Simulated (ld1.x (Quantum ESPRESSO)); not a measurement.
# Pseudopotential generation for fluorine: PAW, LDA (PW92), part 2 of 2

Task: generate the file, and judge it by its errors in other configurations, its logarithmic derivatives, its ghosts and its cutoff.

ld1.x (Quantum ESPRESSO) 7.5; LDA (PW92), scalar-relativistic. Step numbers count through all parts.

### Step 3. Transferability test

The input, F.test.in:

```
 &input
   title='F', zed=9., rel=1, dft='PW', iswitch=2,
   config='[He] 2s2 2p5 3d-2'
 /
 &test
   file_pseudo='F.UPF', nconf=10,
   configts(1)='2s2 2p5',
   configts(2)='2s2 2p4',
   configts(3)='2s2 2p3',
   configts(4)='2s2 2p2',
   configts(5)='2s2 2p4.5',
   configts(6)='2s2 2p5.3',
   configts(7)='2s2 2p1',
   configts(8)='2s1 2p6',
   configts(9)='2s2 2p5', lsdts(9)=1,
   configts(10)='2s2 2p4', lsdts(10)=1
 /
```

Started as:

```sh
$ ld1.x < F.test.in > F.test.out
```

F.test.out, the pseudopotential blocks:

```text
     ---------------------- Testing the pseudopotential ----------------------

     F
     scalar relativistic calculation

     atomic number is  9.00   valence charge is  7.00
     dft =SLA  PW   NOGX NOGC   lsd =0 sic =0 latt =0  beta=0.20 tr2=1.0E-14
     mesh =1105 r(mesh) =  99.76081 xmin = -7.00 dx = 0.01250

     n l     nl             e AE (Ry)        e PS (Ry)    De AE-PS (Ry)
     1 0     2S   1( 2.00)       -2.17916       -2.17921        0.00005
     2 1     2P   1( 5.00)       -0.83019       -0.83019        0.00000

     eps = 1.1E-16  iter =  4

     Etot =    -198.377594 Ry,     -99.188797 Ha,   -2699.064669 eV
     Etotps =   -57.926488 Ry,     -28.963244 Ha,    -788.130021 eV

     Ekin =      50.428796 Ry,      25.214398 Ha,     686.118721 eV
     Encl =    -131.483731 Ry,     -65.741866 Ha,   -1788.927299 eV
     Ehrt =      42.386063 Ry,      21.193032 Ha,     576.691769 eV
     Ecxc =     -19.257616 Ry,      -9.628808 Ha,    -262.013213 eV
     (Ecc =      -5.157510 Ry,      -2.578755 Ha,     -70.171493 eV)

     ---------------------- End of pseudopotential test ----------------------

     ---------------------- Testing the pseudopotential ----------------------

     F
     scalar relativistic calculation

     atomic number is  9.00   valence charge is  7.00
     dft =SLA  PW   NOGX NOGC   lsd =0 sic =0 latt =0  beta=0.20 tr2=1.0E-14
     mesh =1105 r(mesh) =  99.76081 xmin = -7.00 dx = 0.01250

     n l     nl             e AE (Ry)        e PS (Ry)    De AE-PS (Ry)
     1 0     2S   1( 2.00)       -3.46006       -3.45669       -0.00338
     2 1     2P   1( 4.00)       -2.09172       -2.08944       -0.00228

     eps = 1.7E-15  iter = 14

     Etot =    -196.940115 Ry,     -98.470057 Ha,   -2679.506764 eV
     Etotps =   -56.490270 Ry,     -28.245135 Ha,    -768.589282 eV
     dEtot_ae =       1.437480 Ry
     dEtot_ps =       1.436218 Ry,   Delta E=       0.001262 Ry

     Ekin =      48.968589 Ry,      24.484295 Ha,     666.251600 eV
     Encl =    -121.102323 Ry,     -60.551161 Ha,   -1647.681043 eV
     Ehrt =      33.878992 Ry,      16.939496 Ha,     460.947165 eV
     Ecxc =     -18.235528 Ry,      -9.117764 Ha,    -248.107004 eV
     (Ecc =      -5.157510 Ry,      -2.578755 Ha,     -70.171493 eV)

     ---------------------- End of pseudopotential test ----------------------

     ---------------------- Testing the pseudopotential ----------------------

     F
     scalar relativistic calculation

     atomic number is  9.00   valence charge is  7.00
     dft =SLA  PW   NOGX NOGC   lsd =0 sic =0 latt =0  beta=0.20 tr2=1.0E-14
     mesh =1105 r(mesh) =  99.76081 xmin = -7.00 dx = 0.01250

     n l     nl             e AE (Ry)        e PS (Ry)    De AE-PS (Ry)
     1 0     2S   1( 2.00)       -4.96952       -4.96635       -0.00317
     2 1     2P   1( 3.00)       -3.61028       -3.61074        0.00045

     eps = 4.6E-15  iter = 11

     Etot =    -194.109079 Ry,     -97.054540 Ha,   -2640.988564 eV
     Etotps =   -53.660566 Ry,     -26.830283 Ha,    -730.089200 eV
     dEtot_ae =       4.268515 Ry
     dEtot_ps =       4.265922 Ry,   Delta E=       0.002593 Ry

     Ekin =      45.967319 Ry,      22.983659 Ha,     625.417234 eV
     Encl =    -107.838721 Ry,     -53.919360 Ha,   -1467.220538 eV
     Ehrt =      25.185467 Ry,      12.592733 Ha,     342.665730 eV
     Ecxc =     -16.974631 Ry,      -8.487316 Ha,    -230.951626 eV
     (Ecc =      -5.157510 Ry,      -2.578755 Ha,     -70.171493 eV)

     ---------------------- End of pseudopotential test ----------------------

     ---------------------- Testing the pseudopotential ----------------------

     F
     scalar relativistic calculation

     atomic number is  9.00   valence charge is  7.00
     dft =SLA  PW   NOGX NOGC   lsd =0 sic =0 latt =0  beta=0.20 tr2=1.0E-14
     mesh =1105 r(mesh) =  99.76081 xmin = -7.00 dx = 0.01250

     n l     nl             e AE (Ry)        e PS (Ry)    De AE-PS (Ry)
     1 0     2S   1( 2.00)       -6.67111       -6.67305        0.00194
     2 1     2P   1( 2.00)       -5.35437       -5.36202        0.00765  !

     eps = 5.3E-15  iter =  9

     Etot =    -189.644761 Ry,     -94.822381 Ha,   -2580.248426 eV
     Etotps =   -49.192094 Ry,     -24.596047 Ha,    -669.292537 eV
     dEtot_ae =       8.732833 Ry
     dEtot_ps =       8.734394 Ry,   Delta E=      -0.001561 Ry

     Ekin =      41.210596 Ry,      20.605298 Ha,     560.698729 eV
     Encl =     -91.873259 Ry,     -45.936629 Ha,   -1249.999362 eV
     Ehrt =      17.004588 Ry,       8.502294 Ha,     231.359203 eV
     Ecxc =     -15.534020 Ry,      -7.767010 Ha,    -211.351107 eV
     (Ecc =      -5.157510 Ry,      -2.578755 Ha,     -70.171493 eV)

     ---------------------- End of pseudopotential test ----------------------

     ---------------------- Testing the pseudopotential ----------------------

     F
     scalar relativistic calculation

     atomic number is  9.00   valence charge is  7.00
     dft =SLA  PW   NOGX NOGC   lsd =0 sic =0 latt =0  beta=0.20 tr2=1.0E-14
     mesh =1105 r(mesh) =  99.76081 xmin = -7.00 dx = 0.01250

     n l     nl             e AE (Ry)        e PS (Ry)    De AE-PS (Ry)
     1 0     2S   1( 2.00)       -2.78764       -2.78583       -0.00181
     2 1     2P   1( 4.50)       -1.42591       -1.42446       -0.00145

     eps = 9.3E-15  iter = 12

     Etot =    -197.816709 Ry,     -98.908354 Ha,   -2691.433431 eV
     Etotps =   -57.365935 Ry,     -28.682967 Ha,    -780.503303 eV
     dEtot_ae =       0.560886 Ry
     dEtot_ps =       0.560553 Ry,   Delta E=       0.000332 Ry

     Ekin =      49.872777 Ry,      24.936389 Ha,     678.553700 eV
     Encl =    -126.666058 Ry,     -63.333029 Ha,   -1723.379521 eV
     Ehrt =      38.207843 Ry,      19.103922 Ha,     519.844191 eV
     Ecxc =     -18.780497 Ry,      -9.390248 Ha,    -255.521673 eV
     (Ecc =      -5.157510 Ry,      -2.578755 Ha,     -70.171493 eV)

     ---------------------- End of pseudopotential test ----------------------

     ---------------------- Testing the pseudopotential ----------------------

     F
     scalar relativistic calculation

     atomic number is  9.00   valence charge is  7.00
     dft =SLA  PW   NOGX NOGC   lsd =0 sic =0 latt =0  beta=0.20 tr2=1.0E-14
     mesh =1105 r(mesh) =  99.76081 xmin = -7.00 dx = 0.01250

     n l     nl             e AE (Ry)        e PS (Ry)    De AE-PS (Ry)
     1 0     2S   1( 2.00)       -1.84976       -1.85073        0.00097
     2 1     2P   1( 5.30)       -0.51071       -0.51150        0.00079

     eps = 2.1E-15  iter = 16

     Etot =    -198.577940 Ry,     -99.288970 Ha,   -2701.790515 eV
     Etotps =   -58.126976 Ry,     -29.063488 Ha,    -790.857800 eV
     dEtot_ae =      -0.200346 Ry
     dEtot_ps =      -0.200488 Ry,   Delta E=       0.000142 Ry

     Ekin =      50.614356 Ry,      25.307178 Ha,     688.643397 eV
     Encl =    -133.994955 Ry,     -66.997477 Ha,   -1823.094233 eV
     Ehrt =      44.759963 Ry,      22.379982 Ha,     608.990324 eV
     Ecxc =     -19.506341 Ry,      -9.753170 Ha,    -265.397288 eV
     (Ecc =      -5.157510 Ry,      -2.578755 Ha,     -70.171493 eV)

     ---------------------- End of pseudopotential test ----------------------

     ---------------------- Testing the pseudopotential ----------------------

     F
     scalar relativistic calculation

     atomic number is  9.00   valence charge is  7.00
     dft =SLA  PW   NOGX NOGC   lsd =0 sic =0 latt =0  beta=0.20 tr2=1.0E-14
     mesh =1105 r(mesh) =  99.76081 xmin = -7.00 dx = 0.01250

     n l     nl             e AE (Ry)        e PS (Ry)    De AE-PS (Ry)
     1 0     2S   1( 2.00)       -8.54051       -8.54687        0.00636  !
     2 1     2P   1( 1.00)       -7.30165       -7.30998        0.00833  !

     eps = 3.9E-15  iter = 10

     Etot =    -183.332949 Ry,     -91.666474 Ha,   -2494.371840 eV
     Etotps =   -42.870845 Ry,     -21.435423 Ha,    -583.287562 eV
     dEtot_ae =      15.044645 Ry
     dEtot_ps =      15.055643 Ry,   Delta E=      -0.010998 Ry

     Ekin =      34.628851 Ry,      17.314425 Ha,     471.149518 eV
     Encl =     -73.451836 Ry,     -36.725918 Ha,    -999.363144 eV
     Ehrt =       9.931302 Ry,       4.965651 Ha,     135.122246 eV
     Ecxc =     -13.979162 Ry,      -6.989581 Ha,    -190.196183 eV
     (Ecc =      -5.157510 Ry,      -2.578755 Ha,     -70.171493 eV)

     ---------------------- End of pseudopotential test ----------------------

     ---------------------- Testing the pseudopotential ----------------------

     F
     scalar relativistic calculation

     atomic number is  9.00   valence charge is  7.00
     dft =SLA  PW   NOGX NOGC   lsd =0 sic =0 latt =0  beta=0.20 tr2=1.0E-14
     mesh =1105 r(mesh) =  99.76081 xmin = -7.00 dx = 0.01250

     n l     nl             e AE (Ry)        e PS (Ry)    De AE-PS (Ry)
     1 0     2S   1( 1.00)       -2.21471       -2.21492        0.00020
     2 1     2P   1( 6.00)       -0.86015       -0.85988       -0.00027

     eps = 9.8E-15  iter = 13

     Etot =    -197.025824 Ry,     -98.512912 Ha,   -2680.672904 eV
     Etotps =   -56.574368 Ry,     -28.287184 Ha,    -769.733495 eV
     dEtot_ae =       1.351770 Ry
     dEtot_ps =       1.352120 Ry,   Delta E=      -0.000350 Ry

     Ekin =      49.030764 Ry,      24.515382 Ha,     667.097530 eV
     Encl =    -128.617220 Ry,     -64.308610 Ha,   -1749.926432 eV
     Ehrt =      42.148144 Ry,      21.074072 Ha,     573.454718 eV
     Ecxc =     -19.136056 Ry,      -9.568028 Ha,    -260.359311 eV
     (Ecc =      -5.157510 Ry,      -2.578755 Ha,     -70.171493 eV)

     ---------------------- End of pseudopotential test ----------------------

     ---------------------- Testing the pseudopotential ----------------------

     F
     scalar relativistic calculation

     atomic number is  9.00   valence charge is  7.00
     dft =SLA  PW   NOGX NOGC   lsd =1 sic =0 latt =0  beta=0.20 tr2=1.0E-14
     mesh =1105 r(mesh) =  99.76081 xmin = -7.00 dx = 0.01250

     n l     nl             e AE (Ry)        e PS (Ry)    De AE-PS (Ry)
     1 0     2S   1( 1.00)       -2.23352       -2.23368        0.00016
     2 1     2P   1( 3.00)       -0.88314       -0.88307       -0.00007
     1 0     2S   2( 1.00)       -2.11374       -2.11359       -0.00015
     2 1     2P   2( 2.00)       -0.76702       -0.76709        0.00006

     eps = 3.6E-15  iter = 11

     Etot =    -198.406610 Ry,     -99.203305 Ha,   -2699.459451 eV
     Etotps =   -57.955474 Ry,     -28.977737 Ha,    -788.524388 eV
     dEtot_ae =      -0.029016 Ry
     dEtot_ps =      -0.028985 Ry,   Delta E=      -0.000031 Ry

     Ekin =      50.460374 Ry,      25.230187 Ha,     686.548365 eV
     Encl =    -131.530508 Ry,     -65.765254 Ha,   -1789.563722 eV
     Ehrt =      42.407991 Ry,      21.203995 Ha,     576.990110 eV
     Ecxc =     -19.293331 Ry,      -9.646666 Ha,    -262.499141 eV
     (Ecc =      -5.157510 Ry,      -2.578755 Ha,     -70.171493 eV)

     ---------------------- End of pseudopotential test ----------------------

     ---------------------- Testing the pseudopotential ----------------------

     F
     scalar relativistic calculation

     atomic number is  9.00   valence charge is  7.00
     dft =SLA  PW   NOGX NOGC   lsd =1 sic =0 latt =0  beta=0.20 tr2=1.0E-14
     mesh =1105 r(mesh) =  99.76081 xmin = -7.00 dx = 0.01250

     n l     nl             e AE (Ry)        e PS (Ry)    De AE-PS (Ry)
     1 0     2S   1( 1.00)       -3.57113       -3.56809       -0.00304
     2 1     2P   1( 3.00)       -2.20563       -2.20321       -0.00242
     1 0     2S   2( 1.00)       -3.29539       -3.29126       -0.00413
     2 1     2P   2( 1.00)       -1.92429       -1.92215       -0.00215

     eps = 5.9E-15  iter = 14

     Etot =    -197.080076 Ry,     -98.540038 Ha,   -2681.411028 eV
     Etotps =   -56.630120 Ry,     -28.315060 Ha,    -770.492029 eV
     dEtot_ae =       1.297519 Ry
     dEtot_ps =       1.296369 Ry,   Delta E=       0.001150 Ry

     Ekin =      49.114888 Ry,      24.557444 Ha,     668.242091 eV
     Encl =    -121.309523 Ry,     -60.654761 Ha,   -1650.500139 eV
     Ehrt =      33.965485 Ry,      16.982743 Ha,     462.123966 eV
     Ecxc =     -18.400970 Ry,      -9.200485 Ha,    -250.357947 eV
     (Ecc =      -5.157510 Ry,      -2.578755 Ha,     -70.171493 eV)

     ---------------------- End of pseudopotential test ----------------------
```

Excitation and ionisation energies from 2s2 2p5, with the error of the potential. Spin-polarised rows fill open shells by Hund's rule and count from the unpolarised reference.

```tsv
valence configuration	charge	ΔE all-electron (eV)	error AE − PS (meV)
2s2 2p4	+1	19.558	+17
2s2 2p3	+2	58.076	+35
2s2 2p2	+3	118.816	-21
2s2 2p4.5	+0.5	7.631	+4.5
2s2 2p5.3	-0.3	-2.726	+1.9
2s2 2p1	+4	204.693	-150
2s1 2p6	0	18.392	-4.8
2s2 2p5 (spin-polarised)	0	-0.395	-0.4
2s2 2p4 (spin-polarised)	+1	17.654	+16
```

### Step 4. Does it scatter like the atom?

Taken from the files of the generation run. The phase is arctan(r·u′/u) with u = r·R, unwrapped, with energies in Ry. A pole is an energy at which the radial function vanishes at the test radius. The pseudo phase is shifted by a multiple of π to meet the all-electron one at the reference energy. Levels narrower than the energy grid can be missing from the poles. Left out: d, where the overlap operator is not positive , so their phases aren't trusted. The last column is the largest difference on the grid between −1 and +1 Ry.

| channel | radius (bohr) | reference (Ry) | poles AE | poles PS | window around the reference with phases within 0.05 rad (Ry) | largest difference near zero (rad) |
| --- | --- | --- | --- | --- | --- | --- |
| s | 1.64 | -2.18 | -1.28 | -1.28 | the whole range | 0.000 |
| p | 1.64 | -0.83 | 0.08 | 0.07, 2.47 | below 2.1 | 0.003 |

Phases (rad) along the scan:

| E (Ry) | p AE | p PS | s AE | s PS |
| --- | --- | --- | --- | --- |
| -4.00 | 1.236 | 1.224 | 1.101 | 1.101 |
| -3.52 | 1.204 | 1.191 | 0.972 | 0.972 |
| -3.04 | 1.159 | 1.146 | 0.654 | 0.654 |
| -2.56 | 1.089 | 1.076 | -0.329 | -0.330 |
| -2.08 | 0.965 | 0.950 | -1.203 | -1.203 |
| -1.60 | 0.672 | 0.656 | -1.482 | -1.482 |
| -1.12 | -0.231 | -0.237 | -1.605 | -1.605 |
| -0.64 | -1.175 | -1.176 | -1.679 | -1.679 |
| -0.16 | -1.490 | -1.492 | -1.734 | -1.734 |
| 0.32 | -1.629 | -1.631 | -1.781 | -1.781 |
| 0.80 | -1.715 | -1.716 | -1.826 | -1.826 |
| 1.28 | -1.782 | -1.782 | -1.873 | -1.873 |
| 1.76 | -1.845 | -1.849 | -1.926 | -1.926 |
| 2.24 | -1.912 | -2.014 | -1.991 | -1.991 |
| 2.72 | -1.992 | -4.977 | -2.075 | -2.075 |
| 3.20 | -2.096 | -5.073 | -2.191 | -2.190 |
| 3.68 | -2.246 | -5.144 | -2.361 | -2.360 |
| 4.16 | -2.480 | -5.222 | -2.621 | -2.620 |
| 4.64 | -2.849 | -5.315 | -3.003 | -3.001 |

### Step 5. Cutoff and ghost test in a Bessel basis

This step uses the generator's waves and projectors in a separate script. Basis: spherical Bessel functions vanishing at 20 bohr, q² up to the cutoff; potential fixed at the reference.

No cutoffs are read. The overlap operator is not positive in d (lowest eigenvalue -9.171), so the test is not defined there. Ghost test: ghost state, bound below the all-electron valence or empty levels of the same l: s at -102.8 eV (d not tested).

### Step 6. Results

The summary covers parts 1 to 2.

| quantity | value |
| --- | --- |
| cutoffs | not determined |
| bound ghosts | s at -102.78 eV |
| largest test error (AE − PS), unpolarised tests | -150 meV, for 2s2 2p1 |
| largest phase difference near zero energy, channels read | 0.003 rad |
| lowest eigenvalue of the overlap (Bessel basis) | -9.171 (d) |
| density cutoff estimated by the generator | 945 Ry |

In words: A bound ghost (s) makes it unfit for use: electrons can fall into a state that the atom doesn't have. The overlap operator is not positive definite in d, so a plane-wave run would break down once the basis is large enough. The worst unpolarised test, 2s2 2p1, is off by 150 meV on 204.7 eV; by total energies transferability rates as fair for so large an energy. That test lies far up in energy; among those under 40 eV, nearer to bonding, the largest error is 17 meV. No cutoffs are read. Near zero energy the phases of the channels with partial waves that could be evaluated agree within 0.003 rad. All of this concerns the isolated atom, not yet a solid.

Cost: the run behind this took 1.6 s of wall time on one thread of Arm Neoverse V1. The machine was shared, so the time is rough.
